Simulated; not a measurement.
Born–Oppenheimer molecular dynamics of a periodic cell of 15 atoms, Tl$_{3}$Ga$_{4}$Te$_{8}$ (host TlGaTe2, host structure I4/mcm, one Tl atom removed), cell charge -1. It goes on from the last frame of an earlier run, with new velocities.

Computed with an electronic-structure code, DFT PBE, scalar-relativistic, plane waves, PAW. Settings: accuracy low, cutoff 420 eV, k mesh 1x1x1, fermi-dirac smearing 0.05 eV, no spin polarisation.

```json
{
  "ensemble": "NVT, Nosé–Hoover chain",
  "time step": "3 fs",
  "steps asked": "400",
  "set temperature": "650 K",
  "thermostat": "time constant 100 fs, chain length 1",
  "seed": "122792"
}
```

First frame:

```xyz
15
Lattice="8.5976 0.0000 0.0000 0.0000 8.5976 0.0000 0.0000 0.0000 7.0023" Properties=species:S:1:pos:R:3
Tl -0.087 -0.071 1.685
Tl 0.176 -0.422 5.088
Ga -0.102 4.180 1.714
Ga 4.142 0.272 1.866
Te 1.185 5.718 0.044
Te 2.640 1.435 -0.244
Te 3.018 6.989 3.362
Te 1.730 3.110 3.497
Tl 4.346 4.701 5.267
Ga 4.274 -0.134 5.218
Ga -0.047 4.126 5.343
Te 5.585 1.587 3.763
Te 7.164 5.639 3.477
Te 7.243 2.639 0.047
Te 5.787 7.502 0.327
```

(1) What does the run give?

(2) What happens to the structure?

(3) How do temperature and energy run in time?

Answers

(1) All steps were run.

* steps done: 400
* time covered: 1200 fs
* mean temperature over the second half: 659 K
* spread of the potential energy over the second half: 19.2 meV per atom
* mean potential energy of the second half above the start: 30.1 meV per atom

The conserved energy stayed within 0.16 meV per atom of its start (net change 0.0093 meV per atom), so the integration is sound. A run of 1.2 ps of so small a system gives no equilibrium averages. Limits of this set-up: coarse k mesh, low accuracy level, charged cell in a uniform background, uncorrected.

(2) Mean squared displacements from the first frame to the last, about the centre of mass: Tl 0.10 Å², Ga 0.09 Å², Te 0.12 Å². This is one draw of velocities; another would differ in detail.

(3) 
```csv
time (fs),T (K),potential energy less start (eV),conserved less start (meV/atom)
0.0,650,0.000,0.00
60.0,564,0.134,0.04
120.0,453,0.347,0.05
180.0,552,0.301,0.00
240.0,766,0.184,-0.01
300.0,806,0.448,0.04
360.0,782,0.540,0.05
420.0,659,0.646,0.05
480.0,855,0.077,-0.03
540.0,600,0.255,0.01
600.0,433,0.392,0.05
660.0,505,0.253,0.03
720.0,533,0.310,0.03
780.0,534,0.517,0.04
840.0,731,0.578,0.08
900.0,658,1.075,0.15
960.0,994,0.527,0.04
1020.0,762,0.708,0.05
1080.0,652,0.458,0.05
1140.0,707,-0.021,-0.02
1200.0,488,0.083,0.01
```

Time of the run: 22 min on 1 thread of Arm Neoverse V1, with other jobs on the host, peak memory 0.61 GiB.
